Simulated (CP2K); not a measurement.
# C2H5ClGeO (SMILES Cl/C=C/[O][GeH3]): AM1

Aim: the vertical electron affinity of C2H5ClGeO at AM1, from 2 runs. 

The results are computed with CP2K 2026.2.

3 further runs of the same task are left out: 1 that didn't finish, 2 set aside as unsound or not needed.

**1. The system as given**

C2H5ClGeO: 10 atoms, total charge 0, spin state singlet. As SMILES, `Cl/C=C/[O][GeH3]`. The shape comes from GFN2-xTB, which is rough for such elements, and wasn't checked as a minimum. This is one conformer, not always the lowest.

Bond lengths: Cl1–C2 1.717 Å, C2–C3 1.326 Å, C3–O4 1.353 Å, O4–Ge5 1.769 Å, C2–H6 1.077 Å, C3–H7 1.084 Å, Ge5–H8 1.486 Å, Ge5–H9 1.502 Å, Ge5–H10 1.502 Å. Some angles: Cl1–C2–C3 121.2°, C2–C3–O4 120.7°, C3–O4–Ge5 127.2°, Cl1–C2–H6 115.3°, C3–C2–H6 123.5°, C2–C3–H7 121.1°, O4–C3–H7 118.3°, O4–Ge5–H8 99.1°, O4–Ge5–H9 108.9°, O4–Ge5–H10 109.0°.

**2. Energy and forces at AM1**

The input, job.inp:

```
&GLOBAL
   PROJECT job
   RUN_TYPE ENERGY_FORCE
   PRINT_LEVEL MEDIUM
&END GLOBAL

&FORCE_EVAL
   METHOD Quickstep
   &DFT
      CHARGE 0
      MULTIPLICITY 1
      &QS
         METHOD AM1
         EPS_DEFAULT 1.0E-10
         &SE
            &COULOMB
               CUTOFF [angstrom] 50
               RC_RANGE [angstrom] 0
            &END COULOMB
            &EXCHANGE
               CUTOFF [angstrom] 50
               RC_RANGE [angstrom] 0
            &END EXCHANGE
         &END SE
      &END QS
      &POISSON
         PERIODIC NONE
         POISSON_SOLVER ANALYTIC
      &END POISSON
      &SCF
         SCF_GUESS ATOMIC
         EPS_SCF 1.0E-06
         MAX_SCF 50
         &OT ON
            MINIMIZER DIIS
            PRECONDITIONER FULL_ALL
         &END OT
         &OUTER_SCF
            EPS_SCF 1.0E-06
            MAX_SCF 5
         &END OUTER_SCF
      &END SCF
      &PRINT
         &MOMENTS
            PERIODIC F
            REFERENCE COM
            MAX_MOMENT 1
         &END MOMENTS
         &MO_CUBES
            NLUMO 5
            NHOMO -1
            WRITE_CUBE F
         &END MO_CUBES
         &HIRSHFELD OFF
         &END HIRSHFELD
      &END PRINT
   &END DFT
   &SUBSYS
      &CELL
         ABC [angstrom] 16.4 16.4 16.7
         PERIODIC NONE
      &END CELL
      &COORD
         Cl    -1.865090     1.940700     2.263420
         C     -1.378810     1.370370     0.718450
         C     -0.430520     0.452320     0.592380
         O     -0.055470     0.011100    -0.630020
         Ge     1.181920    -1.199290    -0.996440
         H     -1.895950     1.810870    -0.117800
         H      0.064290     0.036060     1.462610
         H      1.076420    -1.200520    -2.478460
         H      0.799490    -2.498840    -0.347490
         H      2.503720    -0.722770    -0.466640
      &END COORD
      &TOPOLOGY
         &CENTER_COORDINATES
         &END CENTER_COORDINATES
      &END TOPOLOGY
   &END SUBSYS
   &PRINT
      &FORCES ON
      &END FORCES
   &END PRINT
&END FORCE_EVAL
```

Command:

```bash
$ OMP_NUM_THREADS=1 cp2k.psmp -i job.inp > job.out 2>&1
```

Standard output:

```text
CP2K| version string:                                       CP2K version 2026.2
[...]
 GLOBAL| Method name                                                        CP2K
[...]
 GLOBAL| Run type                                                   ENERGY_FORCE
[...]
                             - Atoms:                                         10
[...]
                             - Spherical basis functions:                     25
[...]
 Number of electrons:                                                         30
[...]
     1 OT DIIS     0.15E+00    0.0     0.41243500       -34.0190946447 -3.40E+01
[...]
    10 OT DIIS     0.15E+00    0.0     0.00000092       -40.4347047076 -1.31E-10
  *** SCF run converged in    10 steps ***
  Core-core repulsion energy [eV]:                           2008.07390995395463
  Core Hamiltonian energy [eV]:                             -1758.29565626890599
  Two-electron integral energy [eV]:                        -2700.12504922080552
  Electronic energy [eV]:                                   -3108.35818087930875
  Total energy [eV]:                                        -1100.28427092535435
  Atomic reference energy [eV]:                              1099.45885405703075
  Heat of formation [kcal/mol]:                               -19.03456668133827
[...]
 SE_DIPOLE| Moment [Debye]         -2.10831997       2.05770339       0.61259865
 SE_DIPOLE| Derivative [a.u.]       0.00000000       0.00000000       0.00000000
 *** WARNING in qs_scf_post_se.F:140 :: Printing of MO cube files not ***
 *** implemented for Semi-Empirical method.                           ***
 ENERGY| Total FORCE_EVAL ( QS ) energy [hartree]            -40.434704707744174
 FORCES| Atomic forces [hartree/bohr]
 FORCES|   Atom     x               y               z               |f|
 FORCES|      1  3.37303899E-03 -4.07641079E-03 -1.22063936E-02   1.33037800E-02
 FORCES|      2 -1.77960447E-02  1.80109808E-02  1.33871357E-02   2.86410552E-02
 FORCES|      3  2.31347048E-02 -2.22857996E-02 -2.15476834E-03   3.21949445E-02
 FORCES|      4 -5.58130486E-02  5.37530448E-02  3.67163809E-03   7.75755577E-02
 FORCES|      5  4.26456788E-02 -4.10574483E-02  1.17859341E-03   5.92094339E-02
 FORCES|      6 -8.17698217E-03  7.33562361E-03 -7.32354035E-03   1.32026003E-02
 FORCES|      7  1.01649332E-02 -9.11306222E-03  9.77524032E-03   1.67907443E-02
 FORCES|      8 -1.37235893E-03  3.82207483E-04 -1.45899292E-02   1.46593139E-02
 FORCES|      9 -4.22542675E-03 -7.86618867E-03  4.55326512E-03   1.00231422E-02
 FORCES|     10  8.06550546E-03  4.91705281E-03  3.70875881E-03   1.01481367E-02
 FORCES| Sum    -3.46944695E-16 -2.91433544E-16  8.92515228E-16
 FORCES| Total atomic force                                       1.00094334E-15
[...]
```

Run time: 2 s. Hardware: 1 thread of Intel Xeon Platinum 8259CL at 2.50GHz (Skylake/Cascade Lake), shared host; peak memory 0.19 GiB.

**3. The doublet anion**

The input, run.inp:

```
&GLOBAL
  PROJECT run
  RUN_TYPE ENERGY_FORCE
  PRINT_LEVEL MEDIUM
&END GLOBAL

&FORCE_EVAL
  METHOD QUICKSTEP
  &DFT
    CHARGE -1
    MULTIPLICITY 2
    UNRESTRICTED_KOHN_SHAM T
    &QS
      METHOD AM1
      EPS_DEFAULT 1.0E-10
      &SE
        &COULOMB
          CUTOFF [angstrom] 50
          RC_RANGE [angstrom] 0
        &END COULOMB
        &EXCHANGE
          CUTOFF [angstrom] 50
          RC_RANGE [angstrom] 0
        &END EXCHANGE
      &END SE
    &END QS
    &POISSON
      PERIODIC NONE
      POISSON_SOLVER ANALYTIC
    &END POISSON
    &SCF
      SCF_GUESS ATOMIC
      EPS_SCF 1.0E-06
      MAX_SCF 50
      &OT
        MINIMIZER DIIS
        PRECONDITIONER FULL_SINGLE_INVERSE
      &END OT
      &OUTER_SCF
        EPS_SCF 1.0E-06
        MAX_SCF 5
      &END OUTER_SCF
    &END SCF
    &PRINT
      &MOMENTS
        PERIODIC F
        REFERENCE COM
        MAX_MOMENT 1
      &END MOMENTS
      &MO_CUBES
        NLUMO 3
        NHOMO -1
        WRITE_CUBE F
      &END MO_CUBES
      &HIRSHFELD OFF
      &END HIRSHFELD
    &END PRINT
  &END DFT
  &SUBSYS
    &CELL
      ABC 16.4 16.4 16.7
      PERIODIC NONE
    &END CELL
    &COORD
      Cl    -1.865090     1.940700     2.263420
      C     -1.378810     1.370370     0.718450
      C     -0.430520     0.452320     0.592380
      O     -0.055470     0.011100    -0.630020
      Ge     1.181920    -1.199290    -0.996440
      H     -1.895950     1.810870    -0.117800
      H      0.064290     0.036060     1.462610
      H      1.076420    -1.200520    -2.478460
      H      0.799490    -2.498840    -0.347490
      H      2.503720    -0.722770    -0.466640
    &END COORD
    &TOPOLOGY
      &CENTER_COORDINATES
      &END CENTER_COORDINATES
    &END TOPOLOGY
  &END SUBSYS
  &PRINT
    &FORCES ON
    &END FORCES
  &END PRINT
&END FORCE_EVAL
```

Command:

```bash
$ OMP_NUM_THREADS=1 cp2k.psmp -i run.inp -o run.out
```

Standard output:

```text
CP2K| version string:                                       CP2K version 2026.2
[...]
 GLOBAL| Method name                                                        CP2K
[...]
 GLOBAL| Run type                                                   ENERGY_FORCE
[...]
                             - Atoms:                                         10
[...]
                             - Spherical basis functions:                     25
[...]
 Number of electrons:                                                         16
[...]
     1 OT DIIS     0.80E-01    0.0     0.16052189       -34.2034303331 -3.42E+01
[...]
    34 OT DIIS     0.80E-01    0.0     0.00000074       -40.4535025736 -6.48E-10
  *** SCF run converged in    34 steps ***
  Core-core repulsion energy [eV]:                           2008.07390995395463
  Core Hamiltonian energy [eV]:                             -1788.37144258368244
  Two-electron integral energy [eV]:                        -2640.99650848580859
  Electronic energy [eV]:                                   -3108.86969682658673
  Total energy [eV]:                                        -1100.79578687263211
  Atomic reference energy [eV]:                              1099.45885405703075
  Heat of formation [kcal/mol]:                               -30.83040558490049
[...]
 SE_DIPOLE| Moment [Debye]         -0.63925410       0.54092748      -1.03998542
 SE_DIPOLE| Derivative [a.u.]       0.00000000       0.00000000       0.00000000
 *** WARNING in qs_scf_post_se.F:140 :: Printing of MO cube files not ***
 *** implemented for Semi-Empirical method.                           ***
 ENERGY| Total FORCE_EVAL ( QS ) energy [hartree]            -40.453502573761256
 FORCES| Atomic forces [hartree/bohr]
 FORCES|   Atom     x               y               z               |f|
 FORCES|      1 -3.29183871E-03  3.26963546E-03  1.83613615E-03   4.98980100E-03
 FORCES|      2 -2.40958118E-02  2.36576214E-02  7.72690439E-03   3.46409620E-02
 FORCES|      3  3.38352107E-02 -3.58249983E-02 -5.08735985E-02   7.08263723E-02
 FORCES|      4 -8.84375307E-02  8.85968829E-02  5.74447029E-02   1.37733432E-01
 FORCES|      5  7.65451074E-02 -7.46907294E-02 -1.68682849E-02   1.08270022E-01
 FORCES|      6 -7.05646247E-03  6.54093710E-03 -3.19932326E-03   1.01396839E-02
 FORCES|      7  8.93541958E-03 -7.90777595E-03  1.01135787E-02   1.56415830E-02
 FORCES|      8 -2.27738351E-03  9.68693159E-04 -1.85614405E-02   1.87257020E-02
 FORCES|      9 -6.16464025E-03 -1.17448864E-02  6.82174224E-03   1.49158075E-02
 FORCES|     10  1.20079298E-02  7.13462009E-03  5.55958274E-03   1.50333676E-02
 FORCES| Sum     4.99600361E-16 -2.77555756E-16  1.08940634E-15
 FORCES| Total atomic force                                       1.23022108E-15
[...]
```

It took 4.8 s on 1 thread of Intel Xeon Platinum 8259CL at 2.50GHz (Skylake/Cascade Lake), shared host; peak memory 0.19 GiB.

**4. What came out**

At AM1:

```
                                                    quantity           value
                             singlet C2H5ClGeO: total energy    -40.43470 Eh
                            singlet C2H5ClGeO: dipole moment          3.01 D
singlet C2H5ClGeO: heat of formation at this unrelaxed shape  -19.0 kcal/mol
                 singlet C2H5ClGeO: largest force on an atom      3.989 eV/Å
                                 doublet anion: total energy    -40.45350 Eh
    doublet anion: heat of formation at this unrelaxed shape  -30.8 kcal/mol
                     doublet anion: largest force on an atom      7.083 eV/Å
           vertical electron affinity (to the doublet anion)        0.512 eV
```

At fixed nuclei the extra electron is bound by 0.51 eV (11.8 kcal/mol). The largest force (singlet C2H5ClGeO) is 3.99 eV/Å: the shape isn't a stationary point for this species at this level. A minimal valence basis can't be trusted even for the sign of an electron affinity.
